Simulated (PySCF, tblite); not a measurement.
# BGeH6NO: infrared bands, NMR shifts, spin-spin couplings, electronic excitations and core binding energies in gas and solvents

Aim: compute the infrared bands, NMR shifts, spin-spin couplings, electronic excitations and core binding energies of BGeH6NO (`NB[O][GeH3]`), and see what a dielectric continuum does where one was used.

Programs: tblite 0.8.0 and PySCF 2.14.0, with density-fitted response routines of our own. Each step states its level of theory. These are calculated values for one molecule, in the gas phase or a continuum, unless marked as measured. Atoms are numbered from 0 throughout.

### Step 1. The starting structure

10 atoms, charge 0, multiplicity 1; geometry from: force field or distance geometry start.

Bonds of the start (Å): N0–B1 1.52, B1–O2 1.43, O2–Ge3 1.76, N0–H4 1.04, N0–H5 1.04, B1–H6 1.19, Ge3–H7 1.56, Ge3–H8 1.56, Ge3–H9 1.56.

### Step 2. Optimising the geometry with GFN2-xTB

The job: settings as JSON, then the geometry in Å.

```
{"job": {"kind": "relax", "xc": "GFN2-xTB", "basis": "xTB"}, "charge": 0, "multiplicity": 1}
N      1.565300    -0.657500     0.060300
B      1.062400     0.580800    -0.669600
O     -0.301800     0.967900    -0.821800
Ge    -1.468800     0.122500     0.189200
H      0.824500    -1.344000     0.305800
H      2.098800    -0.328700     0.890600
H      1.843400     1.058000    -1.433400
H     -1.502700    -1.414900    -0.074500
H     -1.233900     0.350000     1.716900
H     -2.878400     0.670700    -0.185900
```

On the command line:

```bash
> OMP_NUM_THREADS=1 python probes_run.py task.json out
```

This one command runs all jobs of the session in turn.

The program printed:

```text
step      E/eV     max force
  0    -360.74090    2.604
  1    -360.99250    1.639
  2    -361.19358    1.461
  3    -361.23092    0.765
  4    -361.27103    0.626
  5    -361.30099    0.671
  6    -361.33104    0.794
  7    -361.37874    0.757
  8    -361.43420    1.059
  9    -361.50497    1.085
 10    -361.56705    0.587
 11    -361.59641    0.565
 12    -361.61527    0.581
 13    -361.63460    0.512
 14    -361.65008    0.358
 15    -361.66877    0.370
 16    -361.68102    0.440
 17    -361.69044    0.328
 18    -361.69543    0.200
 19    -361.70044    0.298
 20    -361.70596    0.336
 21    -361.71266    0.284
 22    -361.71601    0.263
 23    -361.71947    0.157
 24    -361.72336    0.242
 25    -361.72829    0.246
 26    -361.73296    0.172
 27    -361.73663    0.166
 28    -361.74065    0.187
 29    -361.74665    0.256
 30    -361.75329    0.248
 31    -361.75841    0.201
 32    -361.76179    0.222
 33    -361.76453    0.152
 34    -361.76722    0.184
 35    -361.76960    0.147
 36    -361.77103    0.089
 37    -361.77180    0.091
 38    -361.77255    0.070
 39    -361.77332    0.064
 40    -361.77369    0.035
 41    -361.77383    0.028
 42    -361.77391    0.025
 43    -361.77400    0.022
 44    -361.77410    0.020
 45    -361.77417    0.018
 46    -361.77421    0.016
 47    -361.77423    0.013
 48    -361.77425    0.009
```

Relaxation path: (not every step is listed)

```
step  energy from step 0 (eV)  largest force (eV/Å)
   0                   0.0000                2.6037
   1                  -0.2516                1.6390
   2                  -0.4527                1.4614
   3                  -0.4900                0.7654
   4                  -0.5301                0.6258
   5                  -0.5601                0.6712
   6                  -0.5901                0.7940
   7                  -0.6378                0.7569
   8                  -0.6933                1.0586
  11                  -0.8555                0.5646
  14                  -0.9092                0.3585
  17                  -0.9495                0.3278
  20                  -0.9651                0.3362
  23                  -0.9786                0.1574
  26                  -0.9921                0.1723
  29                  -1.0057                0.2556
  32                  -1.0209                0.2224
  35                  -1.0287                0.1474
  38                  -1.0317                0.0699
  41                  -1.0329                0.0278
  43                  -1.0331                0.0218
  44                  -1.0332                0.0204
  45                  -1.0333                0.0185
  46                  -1.0333                0.0162
  47                  -1.0333                0.0127
  48                  -1.0333                0.0091
```

Distances of close pairs at the start and the end, largest changes first:

```
  bond  before (Å)  after (Å)  change (Å)
 N0–B1       1.523      1.393      -0.130
 B1–O2       1.426      1.353      -0.073
Ge3–H9       1.558      1.495      -0.063
Ge3–H8       1.562      1.507      -0.056
Ge3–H7       1.560      1.507      -0.053
O2–Ge3       1.760      1.723      -0.038
 N0–H5       1.040      1.004      -0.037
 N0–H4       1.039      1.007      -0.032
```

The end geometry stands in the next job.

### Step 3. Vibrational analysis with GFN2-xTB

The job: settings as JSON, then the geometry in Å.

```
{"job": {"kind": "ir", "xc": "GFN2-xTB", "basis": "xTB"}, "charge": 0, "multiplicity": 1}
N      1.684665    -0.469691     0.190684
B      1.055665     0.489255    -0.600339
O     -0.283454     0.684500    -0.577785
Ge    -1.706236     0.072920     0.176678
H      1.174931    -1.067143     0.821701
H      2.673797    -0.640253     0.189683
H      1.698268     1.160456    -1.317790
H     -1.853509    -1.400025    -0.106176
H     -1.642955     0.299115     1.665029
H     -2.792289     0.875519    -0.464214
```

The program printed:

```text
mode    cm-1     km/mol
  1      68.8      0.88
  2      93.2      0.97
  3     163.3      0.00
  4     443.4      5.16
  5     487.7    134.29
  6     490.4    102.02
  7     535.6     24.75
  8     582.1    192.99
  9     606.0    117.39
 10     771.3    309.57
 11     796.0     15.51
 12     809.3    212.61
 13     817.5    162.86
 14     858.7     44.31
 15    1050.6      2.58
 16    1124.4    177.86
 17    1332.8    489.62
 18    1525.2    152.00
 19    1901.9    124.05
 20    1965.5    569.81
 21    2045.7    428.82
 22    2594.7    208.05
 23    3470.2      8.46
 24    3548.7      1.37
```

The strongest bands and the atoms that carry them (share of the mass-weighted mode):

```
cm⁻¹  km/mol                      atoms
 582   193.0           H8 38 %, H7 36 %
 771   309.6  H9 36 %, H7 28 %, H8 28 %
 809   212.6  H9 54 %, H7 22 %, H8 20 %
1124   177.9  B1 41 %, O2 28 %, N0 17 %
1333   489.6           B1 64 %, N0 11 %
1966   569.8           H8 51 %, H7 47 %
2046   428.8                    H9 91 %
2595   208.1                    H6 92 %
```

### Step 4. Optimising the geometry at PBE0-D3(BJ)/def2-SVP

The job: settings as JSON, then the geometry in Å.

```
{"job": {"xc": "PBE0", "basis": "def2-SVP", "d3": "d3bj", "grid": 1, "shake": 0.01, "kind": "geom"}, "charge": 0, "multiplicity": 1}
N      1.705070    -0.495250     0.194860
B      1.049990     0.484730    -0.602490
O     -0.303650     0.682180    -0.586440
Ge    -1.673010     0.075180     0.173150
H      1.172120    -1.073820     0.811150
H      2.669890    -0.635430     0.187300
H      1.707850     1.158460    -1.317550
H     -1.838050    -1.394570    -0.111230
H     -1.644780     0.304520     1.684380
H     -2.794990     0.873080    -0.454190
```

The program printed:

```text
step   0  E = -2234.70469798  max force = 0.055986
step   1  E = -2234.71120043  max force = 0.029787
step   2  E = -2234.71357419  max force = 0.013676
step   3  E = -2234.71409588  max force = 0.002214
step   4  E = -2234.71413561  max force = 0.002313
step   5  E = -2234.71414839  max force = 0.002158
step   6  E = -2234.71417188  max force = 0.000745
step   7  E = -2234.71417255  max force = 0.000256
optimisation converged
```

Run time: 76 s. Hardware: 1 thread of Intel Xeon at 2.50GHz, shared host; peak memory 0.43 GiB.

Relaxation path:

```
step  energy from step 0 (eV)  largest force component (eV/Å)
   0                   0.0000                          2.8789
   1                  -0.1769                          1.5317
   2                  -0.2415                          0.7032
   3                  -0.2557                          0.1138
   4                  -0.2568                          0.1189
   5                  -0.2572                          0.1110
   6                  -0.2578                          0.0383
   7                  -0.2578                          0.0132
```

Close pairs (by a distance rule), those that changed most:

```
  bond  before (Å)  after (Å)  change (Å)
O2–Ge3       1.679      1.784      +0.105
Ge3–H7       1.506      1.541      +0.035
 N0–H5       0.975      1.010      +0.035
 B1–H6       1.182      1.214      +0.031
Ge3–H9       1.513      1.532      +0.019
 N0–B1       1.423      1.407      -0.016
Ge3–H8       1.529      1.542      +0.013
 N0–H4       0.999      1.012      +0.013
```

The end geometry stands in the next job.

```
                         at the end point                 value
  point group (found at 0.08 Å tolerance)                    Cs
rotational constants (GHz, main isotopes)  13.304, 2.415, 2.099
                        dipole moment (D)                  2.64
```

### Step 5. Shielding tensors: PBE0/pcSseg-1

The job: settings as JSON, then the geometry in Å.

```
{"job": {"kind": "nmr", "xc": "PBE0", "basis": "pcSseg-1"}, "charge": 0, "multiplicity": 1}
N      1.570782    -0.499532     0.264585
B      1.070731     0.481564    -0.611200
O     -0.253935     0.792558    -0.736540
Ge    -1.657924     0.103194     0.121892
H      1.010307    -1.072159     0.882547
H      2.559988    -0.695548     0.322669
H      1.860717     1.094110    -1.299458
H     -1.737705    -1.407107    -0.175777
H     -1.484548     0.335178     1.635943
H     -2.877866     0.850364    -0.426551
```

Level: GIAO PBE0/pcSseg-1 NMR shielding, non-relativistic, gas phase.

The program printed:

```text
coarse grid: 37728 points
cycle   1  E = -2234.7026822732  dE = -3.859e-01  |g| = 1.139e+00  |ddm| = 2.780e+00
cycle   2  E = -2234.4079225133  dE =  2.948e-01  |g| = 1.655e+00  |ddm| = 1.672e+00
cycle   3  E = -2234.8365042383  dE = -4.286e-01  |g| = 3.116e-01  |ddm| = 1.279e+00
cycle   4  E = -2234.8526061973  dE = -1.610e-02  |g| = 8.235e-02  |ddm| = 2.053e-01
cycle   5  E = -2234.8535296132  dE = -9.234e-04  |g| = 1.957e-02  |ddm| = 5.467e-02
cycle   6  E = -2234.8536049838  dE = -7.537e-05  |g| = 5.694e-03  |ddm| = 1.297e-02
cycle   7  E = -2234.8536098821  dE = -4.898e-06  |g| = 6.039e-04  |ddm| = 3.636e-03
final grid: 78680 points
cycle   8  E = -2234.8536337138  dE = -6.658e-10  |g| = 7.797e-04  |ddm| = 1.419e-03
cycle   9  E = -2234.8536335829  dE =  1.309e-07  |g| = 1.200e-03  |ddm| = 1.276e-03
cycle  10  E = -2234.8536338065  dE = -2.235e-07  |g| = 1.521e-04  |ddm| = 7.408e-04
cycle  11  E = -2234.8536338099  dE = -3.437e-09  |g| = 1.852e-05  |ddm| = 9.563e-05
cycle  12  E = -2234.8536338100  dE = -5.775e-11  |g| = 1.938e-06  |ddm| = 1.670e-05
converged SCF energy = -2234.8536338100

GIAO shielding tensors (ppm)
atom      isotropic    diamagn.    paramagn.     s11        s22        s33       span
  0 N      184.438     320.516    -136.077    117.394    202.326    233.595    116.200
  1 B       74.236     195.446    -121.210     49.506     75.081     98.120     48.615
  2 O      248.147     399.207    -151.060    140.433    243.190    360.818    220.385
  3 Ge    1437.326    2756.874   -1319.549   1326.437   1345.610   1639.929    313.492
  4 H       28.942      33.594      -4.651     23.155     27.715     35.958     12.802
  5 H       28.546      30.264      -1.719     23.575     24.901     37.162     13.587
  6 H       26.852      29.248      -2.396     23.781     26.582     30.192      6.410
  7 H       26.141      28.837      -2.696     20.040     22.331     36.050     16.010
  8 H       26.141      28.844      -2.703     20.042     22.344     36.037     15.994
  9 H       26.290      27.570      -1.280     19.980     21.915     36.975     16.995
```

It took 36 s on 1 thread of Intel Xeon at 2.50GHz, shared host; peak memory 0.64 GiB.

The references, computed at this level on geometries of the same kind, shield at (ppm): ¹H TMS 31.27, ¹⁵N NH3 265.7, ¹⁷O H2O 334.6, ¹¹B BF3·OEt2 100.7, ⁷³Ge GeMe4 1330. Their shielding less the atom's gives the shift. The references are single molecules in the gas phase, so shifts against H2O, NH3, PH3, H3PO4 or CFCl3 are not on the usual liquid scales and can be off by tens of ppm. Atoms listed in one row are averaged.

```
     atoms                          environment  σ (ppm)  δ (ppm)
H7, H8, H9  hydrogen on a germanium bonded to O    26.19     5.08
        H6   hydrogen on a boron bonded to N, O    26.85     4.42
    H4, H5   hydrogen on a nitrogen bonded to B    28.74     2.52
        N0            nitrogen bonded to B, 2 H    184.4     81.2
        B1              boron bonded to N, O, H     74.2     26.5
        O2               oxygen bonded to B, Ge    248.1     86.4
       Ge3           germanium bonded to O, 3 H     1437     -107
```

The run also stored atomic charges by several schemes (e):

```
atoms  Mulliken    IAO  Hirshfeld  ESP fit
   N0     -0.50  -0.59      -0.26    -0.92
   B1      0.42   0.26       0.16     0.56
   O2     -0.70  -0.61      -0.28    -0.48
  Ge3      0.46   0.70       0.40     0.45
```

Mayer bond orders: N0–B1 1.26, B1–O2 1.12, O2–Ge3 0.78.

The fields below are evaluated on a grid from the run's orbitals.

Frontier orbitals at PBE0/pcSseg-1, with the share of their density that lies nearest to each atom:

```
orbital  energy (eV)                                        lies on
   HOMO        -7.85        N0 55 %; O2 22 %; H4, H5 about 7 % each
   LUMO         0.46  Ge3 19 %; H7, H8, H9 about 17 % each; O2 13 %
```

ELF in a plane through or near 8 of the atoms.

Ten even steps from '0' (0.00) to '9' (1.00):
```
0000000000000000000000000000
0000000000000000000000000000
0000000000000000000000000000
0000000000000000000000000000
0000000000141000000000000000
0000000001899100010000000000
0000037633999300122100000000
0000089986899101333310000000
0000199994464001122121000000
0000068875472012267425530000
0000001136852455167359993000
0000000023194877411399995000
0000002799525734724899995000
0000018999964788611699992000
0000019999951578500299940000
0000005999920123100011000000
0000000488600000000000000000
0000000000000000000000000000
0000000000000000000000000000
0000000000000000000000000000
```
The map spans 11.0 Å across and 8.6 Å up, centred on the molecule. Atoms in the plane (x, y in Å): N0 (-1.6, 0.5), B1 (-1.1, -0.8), O2 (0.3, -1.1), Ge3 (1.7, 0.0), H4 (-1.0, 1.4), H5 (-2.6, 0.7), H6 (-1.9, -1.7), H9 (2.9, -0.9).

log10 of the density (e/Å³) in the same plane.

Ten even steps from '0' (-4.0) to '9' (2.1):
```
0000000000000000000000000000
0000000000000000000000000000
0000000000000000000000000000
0000000001111101111110000000
0000001122333222222221000000
0000022344554333333332100000
0000134455665433444433210000
0000245666775444555543221000
0000245677865445577654321100
0000235667765555699755432100
0000134556666666699765532210
0000123455686777666666543210
0000123456676797655566543210
0000123566666677654555432100
0000123466655565543344321100
0000123344443444322222210000
0000012233332222211111100000
0000001122211110000000000000
0000000011100000000000000000
0000000000000000000000000000
```
The map spans 11.0 Å across and 8.6 Å up, centred on the molecule. Atoms in the plane (x, y in Å): N0 (-1.6, 0.5), B1 (-1.1, -0.8), O2 (0.3, -1.1), Ge3 (1.7, 0.0), H4 (-1.0, 1.4), H5 (-2.6, 0.7), H6 (-1.9, -1.7), H9 (2.9, -0.9).

On the surface of density 0.002 e/bohr³ the electrostatic potential runs from -1.50 V near O2 to 1.73 V near H4.

[end of part 1 of 3]
